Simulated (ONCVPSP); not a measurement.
# Pseudopotential generation for nitrogen: ONCV, PBEsol

Do these settings give a usable potential? It is generated, then checked for transferability, scattering, ghosts and hardness.

Program: ONCVPSP 4.0.1.1 (patched build). Reference atom: PBEsol, scalar-relativistic, spherical and spin-unpolarised. All values are calculated.

### 1 The design

Typed settings, in words:

```json
{
 "element": "nitrogen (N, Z = 7)",
 "type": "optimised norm-conserving Vanderbilt (ONCV)",
 "frozen core": "[He]",
 "valence charge": "5",
 "reference configuration": "2s2 2p3",
 "partial waves": "2s: rc 0.80 bohr, ncon 4, nbas 7, qcut 6.6 1/bohr, 2 projectors, debl 2.1 Ha; 2p: rc 1.75 bohr, ncon 3, nbas 6, qcut 7.8 1/bohr, 2 projectors, debl 1.3 Ha; d scattering state at 0.03 Ha: rc 1.40 bohr, ncon 4, nbas 7, qcut 5.7 1/bohr, 1 projector",
 "local potential": "polynomial inside 0.60 bohr (lpopt 4, dvloc0 0 Ha)",
 "core correction": "not asked for"
}
```

The nodes and maxima of the atom's own shells, from an earlier all-electron run, set the scale for the radii.

All-electron outer shells of the reference configuration (PBEsol, scalar-relativistic, ld1.x):

```csv
shell,level (eV),outermost node (bohr),outermost maximum (bohr)
1s,-383.09,–,0.15
2s,-18.46,0.32,1.02
2p,-7.04,–,0.98
```

### 2 The generation run

Contents of N.dat:

```
# ATOM AND REFERENCE CONFIGURATION
# atsym  z   nc   nv     iexc    psfile
  N 7.00    1    2  -116133      upf
#
#   n    l    f
    1    0    2.00
    2    0    2.00
    2    1    3.00
#
# PSEUDOPOTENTIAL AND OPTIMIZATION
# lmax
    2
#
#   l,   rc,      ep,       ncon, nbas, qcut
    0    0.80    0.00    4    7    6.60
    1    1.75    0.00    3    6    7.80
    2    1.40    0.03    4    7    5.70
#
# LOCAL POTENTIAL
# lloc, lpopt,  rc(5),   dvloc0
    4    4    0.60    0.00
#
# VANDERBILT-KLEINMAN-BYLANDER PROJECTORs
# l, nproj, debl
    0    2    2.10
    1    2    1.30
    2    1    1.40
#
# MODEL CORE CHARGE
# icmod, fcfact, rcfact
    0    0.00    0.00
#
# LOG DERIVATIVE ANALYSIS
# epsh1, epsh2, depsh
   -2.00    5.00    0.02
#
# OUTPUT GRID
# rlmax, drl
    6.00    0.01
#
# TEST CONFIGURATIONS
# ncnf
    4
# nvcnf
#   n    l    f
    2
    2    0    2.00
    2    1    2.00
#
    2
    2    0    2.00
    2    1    1.00
#
    2
    2    0    2.00
    2    1    0.00
#
    2
    2    0    1.00
    2    1    4.00
#
```

Run with:

```sh
$ oncvpsp.x < N.dat > N.out
```

The output, N.out (without the consistency checks and plot data):

```text
ONCVPSP  (Optimized Norm-Conservinng Vanderbilt PSeudopotential)
scalar-relativistic version 4.0.1.1, modified

#   n    l    f        energy (Ha)
    1    0    2.00    -1.4078261E+01
    2    0    2.00    -6.7823740E-01
    2    1    3.00    -2.5857614E-01

Reference configufation results
  iterations    23
  all-electron total energy (Ha)   -5.42417131D+01

Begin loop to  construct optimized pseudo wave functions
and semi-local pseudopoentials for all angular momenta

   Wellstate for l =  0  n =  3
     eigenvalue =   1.4218
     asymptotic potential =   1.9218
     half-point radius =  2.2446

Calculating optimized projector #   1

 for l=   0

    Fraction of norm inside rc  0.178351
    Optimizing pswf for qcut=   6.62 a_B^-1,  ecut=  21.91 Ha
    Residual kinetic energy error=  5.33D-03 Ha

    Energy error per electron        Cutoff
         Ha          eV             Ha
         0.01000     0.27211       19.05
         0.00100     0.02721       48.13
         0.00010     0.00272      127.89
         0.00001     0.00027      163.05

Calculating optimized projector #   2

 for l=   0

    Fraction of norm inside rc  0.083438
    Optimizing pswf for qcut=   6.62 a_B^-1,  ecut=  21.91 Ha
    Residual kinetic energy error=  6.57D-03 Ha

    Energy error per electron        Cutoff
         Ha          eV             Ha
         0.01000     0.27211       19.19
         0.00100     0.02721      125.32
         0.00010     0.00272      253.45
         0.00001     0.00027      292.34

   Wellstate for l =  1  n =  4
     eigenvalue =   1.0414
     asymptotic potential =   1.5414
     half-point radius =  5.1437

Calculating optimized projector #   1

 for l=   1

    Fraction of norm inside rc  0.705203
    Optimizing pswf for qcut=   7.81 a_B^-1,  ecut=  30.48 Ha
    Residual kinetic energy error=  7.95D-07 Ha

    Energy error per electron        Cutoff
         Ha          eV             Ha
         0.01000     0.27211       15.18
         0.00100     0.02721       19.95
         0.00010     0.00272       23.81
         0.00001     0.00027       26.80

Calculating optimized projector #   2

 for l=   1

    Fraction of norm inside rc  0.096201
    Optimizing pswf for qcut=   7.81 a_B^-1,  ecut=  30.48 Ha
    Residual kinetic energy error=  1.69D-06 Ha

    Energy error per electron        Cutoff
         Ha          eV             Ha
         0.01000     0.27211       14.77
         0.00100     0.02721       20.34
         0.00010     0.00272       24.72
         0.00001     0.00027       28.07

   Wellstate for l =  2  n =  3
     eigenvalue =   0.0300
     asymptotic potential =   0.5300
     half-point radius = 61.3497

Calculating optimized projector #   1

 for l=   2

    Fraction of norm inside rc  0.000003
    Optimizing pswf for qcut=   5.71 a_B^-1,  ecut=  16.29 Ha
    Residual kinetic energy error=  3.79D-07 Ha

    Energy error per electron        Cutoff
         Ha          eV             Ha
         0.01000     0.27211        0.00
         0.00100     0.02721        0.05
         0.00010     0.00272        0.18
         0.00001     0.00027        0.79

Construct Vanderbilt / Kleinmman-Bylander projectors

B matrix Hermiticity error, ll=   0
   1   2    1.0368E-04

  Orthonormal projector coefficients  7.5568E+01  6.7318E+00

B matrix Hermiticity error, ll=   1
   1   2   -3.8815E-05

  Orthonormal projector coefficients -1.6764E+00 -1.3017E+00

Pseudoatom total energy   -9.548617

Diagnostic tests using Vanderbilt-Kleinman-Bylander pseudopotentials
  1 or more projectors used as specified by nproj input data

   l    rcore       rmatch      e in        delta e   norm test  slope test

   0   0.8037126   0.8281151  -0.6782374  -0.0000043   1.0000382   1.0000195
   0   0.8037126   0.8281151   1.4217626   0.0000467   1.0002092   1.0002092

   1   1.7596904   1.8131184  -0.2585761  -0.0000060   1.0000201   1.0000137
   1   1.7596904   1.8131184   1.0414239  -0.0000056   1.0000942   1.0000942

   2   1.4018870   1.4444513   0.0300000   0.0000103   1.0000009   1.0000009

 Testing for bound ghosts
   n   l    E NL Schr. Eq   E Basis Diag.   E Cutoff

   1   0       -0.678242       -0.532876    287.72

   2   1       -0.258582       -0.256071     49.77

 Testing for highly-localized positive-energy ghosts
       l    <radius>/rc     E Basis Diag.   E Cutoff

       0        0.662567      289.514546    287.72  WARNING - GHOST(+)

Test configuration 0

   n   l     f        eae           eps        diff
   1   0  2.0000  -14.07826094
   2   0  2.0000   -0.67823740   -0.67824172   -4.32D-06
   2   1  3.0000   -0.25857614   -0.25858217   -6.02D-06

    Total energies and differences
      AE_ref= -5.42417131D+01  AE_tst= -5.42417131D+01  dif=  0.00D+00
      PS_ref= -9.54861702D+00  PS_tst= -9.54861702D+00  dif= -3.55D-15
      PSP excitation error=  3.55D-15

Test configuration 1

   n   l     f        eae           eps        diff
   1   0  2.0000  -14.70031204
   2   0  2.0000   -1.18720198   -1.18642598    7.76D-04
   2   1  2.0000   -0.75697434   -0.75359665    3.38D-03

    Total energies and differences
      AE_ref= -5.42417131D+01  AE_tst= -5.37448299D+01  dif=  4.97D-01
      PS_ref= -9.54861702D+00  PS_tst= -9.05290052D+00  dif=  4.96D-01
      PSP excitation error=  1.17D-03

Test configuration 2

   n   l     f        eae           eps        diff
   1   0  2.0000  -15.51414266
   2   0  2.0000   -1.79931263   -1.79282705    6.49D-03
   2   1  1.0000   -1.37310305   -1.35696150    1.61D-02

    Total energies and differences
      AE_ref= -5.42417131D+01  AE_tst= -5.26887532D+01  dif=  1.55D+00
      PS_ref= -9.54861702D+00  PS_tst= -8.00547084D+00  dif=  1.54D+00
      PSP excitation error=  9.81D-03

Test configuration 3

   n   l     f        eae           eps        diff
   1   0  2.0000  -16.50284249
   2   0  2.0000   -2.49361961   -2.47086517    2.28D-02

    Total energies and differences
      AE_ref= -5.42417131D+01  AE_tst= -5.09657752D+01  dif=  3.28D+00
      PS_ref= -9.54861702D+00  PS_tst= -6.31193529D+00  dif=  3.24D+00
      PSP excitation error=  3.93D-02

Test configuration 4

   n   l     f        eae           eps        diff
   1   0  2.0000  -14.10773985
   2   0  1.0000   -0.69489454   -0.69565583   -7.61D-04
   2   1  4.0000   -0.27418065   -0.27518704   -1.01D-03

    Total energies and differences
      AE_ref= -5.42417131D+01  AE_tst= -5.38215162D+01  dif=  4.20D-01
      PS_ref= -9.54861702D+00  PS_tst= -9.12853398D+00  dif=  4.20D-01
      PSP excitation error=  1.14D-04
```

Run time: 3.4 s. Hardware: 1 thread of Neoverse-N1, shared host.

All-electron and pseudo partial waves u(r) = r·R(r), from the program's wave files:

```tsv
r (bohr)	2p AE	2p PS
0.088	0.0585	0.0222
0.175	0.1758	0.0846
0.262	0.3053	0.1797
0.350	0.4272	0.2975
0.438	0.5311	0.4236
0.525	0.6143	0.5435
0.612	0.6787	0.6481
0.700	0.7257	0.7312
0.788	0.7566	0.7881
0.875	0.7737	0.8193
0.962	0.7797	0.8286
1.050	0.7768	0.8209
1.138	0.7667	0.8014
1.225	0.7514	0.7755
1.312	0.7320	0.7466
1.400	0.7094	0.7168
1.487	0.6850	0.6880
1.575	0.6588	0.6597
1.662	0.6321	0.6322
1.750	0.6048	0.6048
1.838	0.5773	0.5773
1.925	0.5504	0.5504
2.012	0.5240	0.5240
2.100	0.4978	0.4978
2.188	0.4724	0.4724
2.275	0.4481	0.4480
```

### 3 The configuration tests of the same run

The tests as a table, with energies relative to 2s2 2p3.

```csv
valence configuration,charge,ΔE all-electron (eV),error AE − PS (meV)
2s2 2p2,+1,13.521,+32
2s2 2p1,+2,42.258,+267
2s2 2p0,+3,89.144,+1069
2s1 2p4,0,11.434,+3.1
```

### 4 Does it scatter like the atom?

Taken from the files of the generation run. The phase is arctan(r·R′/R) of the radial function R, unwrapped, with energies in Ha. A pole is an energy at which the radial function vanishes at the test radius. The pseudo phase is shifted by a multiple of π to meet the all-electron one at the reference energy. Levels narrower than the energy grid can be missing from the poles. The last column is the largest difference on the grid between −0.5 and +0.5 Ha.

| channel | radius (bohr) | reference (Ha) | poles AE | poles PS | window around the reference with phases within 0.05 rad (Ha) | largest difference near zero (rad) |
| --- | --- | --- | --- | --- | --- | --- |
| s | 0.81 | -0.68 | none | none | the whole range | 0.000 |
| p | 1.78 | -0.26 | 0.31 | 0.31 | the whole range | 0.000 |
| d | 1.42 | 0.03 | none | none | the whole range | 0.000 |

Phases (rad) along the scan:

```tsv
E (Ha)	p AE	p PS	s AE	s PS
-1.98	1.131	1.131	0.079	0.079
-1.62	1.039	1.039	-0.056	-0.056
-1.26	0.870	0.870	-0.194	-0.194
-0.90	0.473	0.473	-0.330	-0.330
-0.54	-0.466	-0.466	-0.461	-0.461
-0.18	-1.200	-1.200	-0.581	-0.581
0.18	-1.500	-1.500	-0.690	-0.690
0.54	-1.673	-1.673	-0.786	-0.786
0.90	-1.823	-1.823	-0.872	-0.872
1.26	-2.015	-2.015	-0.946	-0.946
1.62	-2.358	-2.359	-1.011	-1.011
1.98	-3.071	-3.073	-1.069	-1.069
2.34	-3.836	-3.838	-1.119	-1.119
2.70	-4.207	-4.208	-1.164	-1.164
3.06	-4.384	-4.386	-1.203	-1.204
3.42	-4.486	-4.488	-1.239	-1.239
3.78	-4.554	-4.556	-1.270	-1.271
4.14	-4.604	-4.605	-1.299	-1.300
4.50	-4.643	-4.645	-1.325	-1.326
4.86	-4.676	-4.678	-1.349	-1.351
```

### 5 Convergence and ghost test

Read off the output, the cutoffs (Ha) at which the residual kinetic energy of the hardest occupied pseudo-wave falls to 1 and 0.1 mHa per electron: 48 Ha and 128 Ha.

The program's own ghost test: no bound ghost flagged; GHOST(+) flagged for s at 7878.1 eV.

Cutoff (Ha) at which the first wave of each channel reaches a given error (Ha per electron):

```tsv
error	s	p	d
1.0e-02	19.0	15.2	0.0
3.2e-03	24.5	17.7	0.0
1.0e-03	48.1	20.0	0.1
3.2e-04	69.3	22.0	0.1
1.0e-04	127.9	23.8	0.2
3.2e-05	147.9	25.4	0.4
1.0e-05	163.1	26.8	0.8
```

### 6 What came out

| quantity | value |
| --- | --- |
| cutoffs for 1 and 0.1 mHa per electron, occupied waves | 48 Ha and 128 Ha |
| bound ghosts | none found |
| GHOST(+) flags | none at low energy (1 near or above the test basis's cutoff) |
| largest test error (AE − PS) | +1069 meV, for 2s2 2p0 |
| largest phase difference near zero energy, channels read | 0.000 rad |

**Reading.** The worst unpolarised test, 2s2 2p0, is off by 1069 meV on 89.1 eV; by total energies transferability rates as poor. That test lies far up in energy; among those under 40 eV, nearer to bonding, the largest error is 32 meV. It counts as hard, with 48 Ha needed at the looser tolerance. The tighter tolerance needs 128 Ha, and converged work needs a cutoff nearer that. At the looser tolerance the 2s wave is the slowest; 2p needs 20 Ha. It is free of bound ghosts as far as tested. Near zero energy the phases of the channels with partial waves agree within 0.001 rad. These are tests on the free atom; a crystal test is still owed.
